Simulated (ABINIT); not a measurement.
# DyO (Pm-3m) in ABINIT: a series of runs

One crystal, DyO, is run at these levels: LDA+U; tasks: projected density of states, single point.

Everything below comes from runs of ABINIT 10.8.3 (patched build). Logs are shortened: lines on timing, memory, paths and dates and some standing lists are left out, and cuts for length are marked. The log counts tension as positive stress, the text compression.

### 1 The structure

Symmetry: Pm-3m, No. 221, cubic system. The conventional cell has a = 2.771 Å, b = 2.771 Å, c = 2.771 Å, α = 90.00°, β = 90.00°, γ = 90.00°. Dy (site symmetry m-3m) is surrounded by 8 O at 2.40 Å. Around O (site symmetry m-3m) lie 8 Dy at 2.40 Å.

The cell comes from a database or a generator and needn't be the stable form of this composition.

### 2 Projected density of states, LDA+U, collinear spin, ferromagnetic start

The input, run.abi:

```
# Datasets: ground state, then fixed potential
ndtset 2

# Pseudopotentials
pp_dirpath "./"
pseudos "Dy.LDA_PW-JTH.xml, O.LDA_PW-JTH.xml"

# Structure
acell 3*1.0 Angstrom
rprim
     2.7706558700     0.0000000000     0.0000000000
     0.0000000000     2.7706558700     0.0000000000
     0.0000000000     0.0000000000     2.7706558700
ntypat 2
znucl 66 8
natom 2
typat 1 2
xred
     0.0000000000     0.0000000000     0.0000000000
     0.5000000000     0.5000000000     0.5000000000

# Plane-wave basis
ecut 23.0
pawecutdg 45.0

# Exchange and correlation
ixc 7

# Bands and occupations
occopt 7
tsmear 0.05 eV

# Spin
nsppol 2
spinat
     0.0000000000     0.0000000000     5.0000000000
     0.0000000000     0.0000000000     0.0000000000

# DFT+U
usepawu 1
lpawu 3 -1
upawu 2.0 0.0 eV
jpawu 0.0 0.0 eV

# SCF cycle
nstep 100

# Output
iomode 3
prtwf 0
prteig 0
prtebands 0
enunit 2
prtden1 1
prtvha1 1
prtvclmb1 1
prtpot1 1

# Dataset 1
kptopt1 1
ngkpt1 7 7 7
nshiftk1 1
shiftk1 0.0 0.0 0.0
nband1 22
tolvrs1 1.0e-9

# Dataset 2: density of states
iscf2 -3
getden2 1
nband2 26
nbdbuf2 4
tolwfr2 1.0e-10
kptopt2 1
ngkpt2 10 10 10
nshiftk2 1
shiftk2 0.0 0.0 0.0
prtdos2 3
dosdeltae2 0.02 eV
natsph 2
iatsph 1 2
```

Potentials or basis: JTH PAW LDA v2.0.

The run is started by

```sh
$ abinit run.abi > log 2>&1
```

run.abo:

```text
.Version 10.8.3 of ABINIT
 DATASET    1 : space group Pm -3 m (#221); Bravais cP (primitive cubic)
================================================================================
 Values of the parameters that define the memory need for DATASET  1.
     intxc =       0    ionmov =       0      iscf =      17    lmnmax =      32
     lnmax =       8     mgfft =      24  mpssoang =       4    mqgrid =    3001
     natom =       2  nloc_mem =       2    nspden =       2   nspinor =       1
    nsppol =       2      nsym =      48    n1xccc =       1    ntypat =       2
    occopt =       7   xclevel =       1
       mpw =         772          nfft =       13824          nkpt =          20
 PAW method is used; the additional fine FFT grid is defined by:
   mgfftf=        32    nfftf =     32768
================================================================================
================================================================================

 DATASET    2 : space group Pm -3 m (#221); Bravais cP (primitive cubic)
================================================================================
 Values of the parameters that define the memory need for DATASET  2.
     intxc =       0    ionmov =       0      iscf =      -3    lmnmax =      32
     lnmax =       8     mgfft =      24  mpssoang =       4    mqgrid =    3001
     natom =       2  nloc_mem =       2    nspden =       2   nspinor =       1
    nsppol =       2      nsym =      48    n1xccc =       1    ntypat =       2
    occopt =       7   xclevel =       1
       mpw =         772          nfft =       13824          nkpt =          56
 PAW method is used; the additional fine FFT grid is defined by:
   mgfftf=        32    nfftf =     32768
================================================================================
================================================================================

--------------------------------------------------------------------------------
------------- Echo of variables that govern the present computation ------------
--------------------------------------------------------------------------------
 -outvars: echo values of preprocessed input variables --------
            acell      1.8897261259E+00  1.8897261259E+00  1.8897261259E+00 Bohr
              amu      1.62500000E+02  1.59994000E+01
        dosdeltae1     0.00000000E+00 Hartree
        dosdeltae2     7.34986444E-04 Hartree
             ecut      2.30000000E+01 Hartree
           enunit           2
           getden1          0
           getden2          1
           iatsph2       1    2
             iscf1         17
             iscf2         -3
                       outvar_i_n : Printing only first  50 k-points.
              ixc           7
           jdtset        1    2
                       outvar_i_n : Printing only first  50 k-points.
         kptrlatt1       7    0    0      0    7    0      0    0    7
         kptrlatt2      10    0    0      0   10    0      0    0   10
          kptrlen1     3.66504655E+01
          kptrlen2     5.23578078E+01
            lpawu           3      -1
            natom           2
           natsph2       2
            nband1         22
            nband2         26
           nbdbuf1          0
           nbdbuf2          4
           ndtset           2
            ngfft          24      24      24
          ngfftdg          32      32      32
             nkpt1         20
             nkpt2         56
           nspden           2
           nsppol           2
            nstep         100
             nsym          48
           ntypat           2
                       prtocc : prtvol=0, do not print more k-points.
                       1.000000  1.000000  1.000000  1.000000  1.000000  1.000000
                       1.000000  1.000000  1.000000  1.000000  1.000000  1.000000
                       1.000000  0.000000  0.000000  0.000000  0.000000  0.000000
                       0.000000  0.000000  0.000000  0.000000  0.000000  0.000000
                       0.000000  0.000000
                       1.000000  1.000000  1.000000  1.000000  1.000000  1.000000
                       1.000000  1.000000  1.000000  1.000000  1.000000  1.000000
                       1.000000  0.000000  0.000000  0.000000  0.000000  0.000000
                       0.000000  0.000000  0.000000  0.000000  0.000000  0.000000
                       0.000000  0.000000
                       1.000000  1.000000  1.000000  1.000000  1.000000  1.000000
                       1.000000  1.000000  1.000000  1.000000  1.000000  1.000000
                       1.000000  0.000000  0.000000  0.000000  0.000000  0.000000
                       0.000000  0.000000  0.000000  0.000000  0.000000  0.000000
                       0.000000  0.000000
                       1.000000  1.000000  1.000000  1.000000  1.000000  1.000000
                       1.000000  1.000000  1.000000  1.000000  1.000000  1.000000
[... 218 lines left out ...]
                       1.000000  1.000000  1.000000  1.000000  1.000000  1.000000
                       1.000000  1.000000  1.000000  1.000000  1.000000  1.000000
                       1.000000  0.000000  0.000000  0.000000  0.000000  0.000000
                       0.000000  0.000000  0.000000  0.000000  0.000000  0.000000
                       0.000000  0.000000
[... 452 lines left out ...]
 Integrated electronic and magnetization densities in atomic spheres:
 ------------------------------------------------------------------------------------------------------------
 Radius=ratsph(iatom), smearing ratsm=  0.0000. Diff(up-dn)=approximate z local magnetic moment.
    Atom    Radius    up_density   dn_density  Total(up+dn)  Diff(up-dn)
    1 Dy   2.51563    11.375597     6.862885     18.238483     4.512712
    2  O   1.41465     2.299819     2.285496      4.585315     0.014323
 ------------------------------------------------------------------------------------------------------------
  Sum:                13.675417     9.148381     22.823798     4.527035
 Total magnetization (from the atomic spheres):                4.527035
 Total magnetization (exact up - dn):                          4.535811

 ---------- DFT+U DATA ---------------------------------------------------

 ====== For Atom     1, occupations for correlated orbitals. lpawu =   3

 Atom   1. Occ. for lpawu and for spin  1 =   6.92753
 Atom   1. Occ. for lpawu and for spin  2 =   2.44373
 => On atom   1,  local Mag. for lpawu is       -4.483794

 == Occupation matrix for correlated orbitals:

 Occupation matrix for spin  1
     0.98635    0.00000   -0.00348    0.00000    0.00000    0.00000    0.00000
     0.00000    1.00406    0.00000    0.00000    0.00000    0.00000    0.00000
    -0.00348    0.00000    0.98814    0.00000    0.00000    0.00000    0.00000
     0.00000    0.00000    0.00000    0.98365    0.00000    0.00000    0.00000
     0.00000    0.00000    0.00000    0.00000    0.98814    0.00000    0.00348
     0.00000    0.00000    0.00000    0.00000    0.00000    0.99083    0.00000
     0.00000    0.00000    0.00000    0.00000    0.00348    0.00000    0.98635

 Occupation matrix for spin  2
     0.49942    0.00000    0.37793    0.00000    0.00000    0.00000    0.00000
     0.00000    0.03270    0.00000    0.00000    0.00000    0.00000    0.00000
     0.37793    0.00000    0.30426    0.00000    0.00000    0.00000    0.00000
     0.00000    0.00000    0.00000    0.79217    0.00000    0.00000    0.00000
     0.00000    0.00000    0.00000    0.00000    0.30426    0.00000   -0.37793
     0.00000    0.00000    0.00000    0.00000    0.00000    0.01151    0.00000
     0.00000    0.00000    0.00000    0.00000   -0.37793    0.00000    0.49942

================================================================================

 ----iterations are completed or convergence reached----

 Mean square residual over all n,k,spin=   59.766E-12; max=  99.991E-12
 reduced coordinates (array xred) for    2 atoms
       0.000000000000      0.000000000000      0.000000000000
       0.500000000000      0.500000000000      0.500000000000

 cartesian coordinates (angstrom) at end:
    1      0.00000000000000     0.00000000000000     0.00000000000000
    2      1.38532793500000     1.38532793500000     1.38532793500000
 length scales=  1.889726125908  1.889726125908  1.889726125908 bohr
              =  1.000000000000  1.000000000000  1.000000000000 angstroms
 Eigenvalues (hartree) for nkpt=  56  k points, SPIN UP:
 kpt#   1, nband= 26, wtk=  0.00100, kpt=  0.0000  0.0000  0.0000 (reduced coord)
  -1.43065   -0.49649   -0.49649   -0.49649   -0.44821    0.14118    0.14118    0.14118
   0.16109    0.16109    0.16109    0.16141    0.22418    0.22418    0.22418    0.22891
   0.22891    0.43553    0.63110    0.63110    0.63110    1.02726    1.02726    1.13897
   1.13898    1.13964
      occupation numbers for kpt#   1
   1.00000    1.00000    1.00000    1.00000    1.00000    1.00000    1.00000    1.00000
   1.00000    1.00000    1.00000    1.00000    1.00000    1.00000    1.00000    1.00000
   1.00000    0.00000    0.00000    0.00000    0.00000    0.00000    0.00000    0.00000
   0.00000    0.00000
 prteigrs : prtvol=0 or 1, do not print more k-points.

 Eigenvalues (hartree) for nkpt=  56  k points, SPIN DOWN:
 kpt#   1, nband= 26, wtk=  0.00100, kpt=  0.0000  0.0000  0.0000 (reduced coord)
  -1.36487   -0.44489   -0.44489   -0.44489   -0.44417    0.15914    0.15914    0.15914
   0.24096    0.24096    0.33150    0.33150    0.33150    0.36593    0.36593    0.36593
   0.36608    0.45033    0.66326    0.66326    0.66326    1.03476    1.03476    1.16467
   1.16467    1.16467
      occupation numbers for kpt#   1
   1.00000    1.00000    1.00000    1.00000    1.00000    1.00000    1.00000    1.00000
   1.00000    1.00000    0.00000    0.00000    0.00000    0.00000    0.00000    0.00000
   0.00000    0.00000    0.00000    0.00000    0.00000    0.00000    0.00000    0.00000
   0.00000    0.00000
 prteigrs : prtvol=0 or 1, do not print more k-points.

 Eigenvalues (   eV  ) for nkpt=  56  k points, SPIN UP:
 kpt#   1, nband= 26, wtk=  0.00100, kpt=  0.0000  0.0000  0.0000 (reduced coord)
 -38.93002  -13.51023  -13.51023  -13.51023  -12.19641    3.84163    3.84163    3.84163
   4.38341    4.38341    4.38341    4.39230    6.10031    6.10031    6.10031    6.22898
   6.22898   11.85146   17.17318   17.17318   17.17318   27.95316   27.95316   30.99289
  30.99323   31.01116
 prteigrs : prtvol=0 or 1, do not print more k-points.

 Eigenvalues (   eV  ) for nkpt=  56  k points, SPIN DOWN:
 kpt#   1, nband= 26, wtk=  0.00100, kpt=  0.0000  0.0000  0.0000 (reduced coord)
 -37.13997  -12.10595  -12.10595  -12.10595  -12.08650    4.33049    4.33049    4.33049
   6.55676    6.55676    9.02047    9.02047    9.02047    9.95736    9.95736    9.95736
   9.96153   12.25401   18.04834   18.04834   18.04834   28.15718   28.15718   31.69241
  31.69241   31.69241
 prteigrs : prtvol=0 or 1, do not print more k-points.

--- !EnergyTerms
iteration_state     : {dtset: 2, }
comment             : Components of total free energy in Hartree
kinetic             :  1.94729101904893E+01
hartree             :  2.65472310107491E+01
xc                  : -8.46796203726768E+00
Ewald energy        : -1.36515105672684E+02
psp_core            :  1.58160990175718E+01
local_psp           : -6.33478491984905E+01
PAW spherical_terms : -1.99144793041902E+01
internal            : -1.66409155993822E+02
'-kT*entropy'       : -7.50410948321950E-05
total_energy        : -1.66409231034917E+02
total_energy_eV     : -4.52822586058780E+03
...

--- !EnergyTermsDC
iteration_state     : {dtset: 2, }
comment             : '"Double-counting" decomposition of free energy'
band_energy         : -3.95257932480258E+00
Ewald energy        : -1.36515105672684E+02
psp_core            :  1.58160990175718E+01
xc_dc               : -2.39265383072146E+01
PAW spherical_terms : -1.78218538220705E+01
internal            : -1.66399978109199E+02
'-kT*entropy'       : -7.50410948321950E-05
total_energy_dc     : -1.66400053150294E+02
total_energy_dc_eV  : -4.52797611762442E+03
...

--- !EnergyTermsWithPAWCore
iteration_state     : {dtset: 2, }
comment             : 'Components of total free energy, including PAW core contributions'
Total energy        : -1.22244675916736E+04
Total energy DC     : -1.22244584137889E+04
Total energy (eV)   : -3.32644709288507E+05
Total energy DC (eV): -3.32644459545543E+05
...

== END DATASET(S) ==============================================================
================================================================================

 -outvars: echo values of variables after computation  --------
            acell      1.8897261259E+00  1.8897261259E+00  1.8897261259E+00 Bohr
           etotal1    -1.6639957716E+02
           etotal2    -1.6639957716E+02
            fcart1    -0.0000000000E+00 -0.0000000000E+00 -0.0000000000E+00
                      -0.0000000000E+00 -0.0000000000E+00 -0.0000000000E+00
            rprim      2.7706558700E+00  0.0000000000E+00  0.0000000000E+00
                       0.0000000000E+00  2.7706558700E+00  0.0000000000E+00
                       0.0000000000E+00  0.0000000000E+00  2.7706558700E+00
           strten1    -1.3608386079E-03 -1.3608386079E-03 -1.3608386079E-03
                       0.0000000000E+00  0.0000000000E+00  0.0000000000E+00
           xangst      0.0000000000E+00  0.0000000000E+00  0.0000000000E+00
                       1.3853279350E+00  1.3853279350E+00  1.3853279350E+00
             xred      0.0000000000E+00  0.0000000000E+00  0.0000000000E+00
                       5.0000000000E-01  5.0000000000E-01  5.0000000000E-01
 Calculation completed.
```

It took 3 min on 1 thread of Arm Neoverse V1, shared host; peak memory 0.14 GiB.

Results:

| Property | Result |
| --- | --- |
| Free energy | -4527.9632 eV |
| Pressure | 40.0 GPa |
| Band gap on the k mesh | none (metal or under the smearing width) |
| Net moment | 4.56 μB per cell |
| Site moments | Dy +4.53; O +0.01 μB |
| Valence electrons inside the program's atomic spheres | Dy 18.24; O 4.58 |

States per cell in windows of 0.5 eV (zero at the Fermi level; states under -8 eV left out):
```tsv
from (eV)	up	down	Dy1 f	Dy1 d	O2 p	Dy1 p	Dy1 s	O2 s
-8.0	0.28	0.19	0.01	0.05	0.20	0.01	0.02	0.00
-7.5	0.57	0.40	0.04	0.08	0.43	0.03	0.03	0.00
-7.0	0.41	0.49	0.05	0.06	0.41	0.04	0.02	0.00
-6.5	0.44	0.35	0.08	0.05	0.37	0.03	0.01	0.00
-6.0	0.78	0.42	0.22	0.05	0.56	0.04	0.00	0.00
-5.5	0.29	0.71	0.09	0.04	0.55	0.03	0.00	0.00
-5.0	0.02	0.30	0.03	0.01	0.19	0.01	0.00	0.00
-4.5	3.72	0.00	3.51	0.01	0.11	0.00	0.00	0.00
-4.0	1.37	0.00	1.24	0.01	0.07	0.01	0.00	0.00
-3.5	1.83	0.00	1.64	0.03	0.09	0.01	0.00	0.00
-3.0	0.07	0.00	0.06	0.00	0.01	0.00	0.00	0.00
-2.5	0.01	0.00	0.00	0.00	0.00	0.00	0.00	0.00
-2.0	0.02	0.03	0.00	0.03	0.00	0.00	0.00	0.00
-1.5	0.04	0.09	0.03	0.07	0.00	0.00	0.00	0.00
-1.0	0.08	0.71	0.57	0.15	0.00	0.00	0.00	0.00
-0.5	0.10	1.87	1.76	0.12	0.01	0.01	0.01	0.00
0.0	0.16	0.42	0.38	0.13	0.02	0.00	0.01	0.00
0.5	0.19	0.43	0.28	0.20	0.02	0.01	0.01	0.00
1.0	0.11	2.85	2.60	0.17	0.04	0.01	0.01	0.01
1.5	0.12	1.19	1.05	0.15	0.02	0.01	0.01	0.00
2.0	0.14	0.13	0.04	0.13	0.01	0.01	0.00	0.01
2.5	0.19	0.14	0.03	0.18	0.02	0.01	0.00	0.01
3.0	0.28	0.17	0.03	0.25	0.03	0.01	0.01	0.02
3.5	0.27	0.27	0.03	0.29	0.04	0.01	0.01	0.03
4.0	0.19	0.29	0.02	0.25	0.04	0.01	0.02	0.02
4.5	0.50	0.20	0.02	0.38	0.06	0.01	0.03	0.02
5.0	0.51	0.31	0.02	0.44	0.08	0.02	0.04	0.02
5.5	0.45	0.65	0.04	0.61	0.14	0.03	0.03	0.02
6.0	0.37	0.38	0.02	0.42	0.13	0.01	0.01	0.01
6.5	0.23	0.45	0.02	0.40	0.11	0.01	0.00	0.00
7.0	0.34	0.22	0.02	0.36	0.06	0.01	0.01	0.00
7.5	0.27	0.29	0.02	0.36	0.06	0.01	0.01	0.00
```

Eigenvalues of the final occupation matrices:
| site | spin | trace | eigenvalues |
| --- | --- | --- | --- |
| atom 1 | 1 | 6.93 | 0.98 0.98 0.98 0.99 0.99 0.99 1.00 |
| atom 1 | 2 | 2.44 | 0.01 0.01 0.01 0.03 0.79 0.79 0.79 |

Caveat: the magnetic or orbital state may not be the lowest; the pressure on the cell as given is tens of GPa; spin-orbit coupling is left out, which moves the levels of the heavy elements.

(Continued in part 2 of 2.)
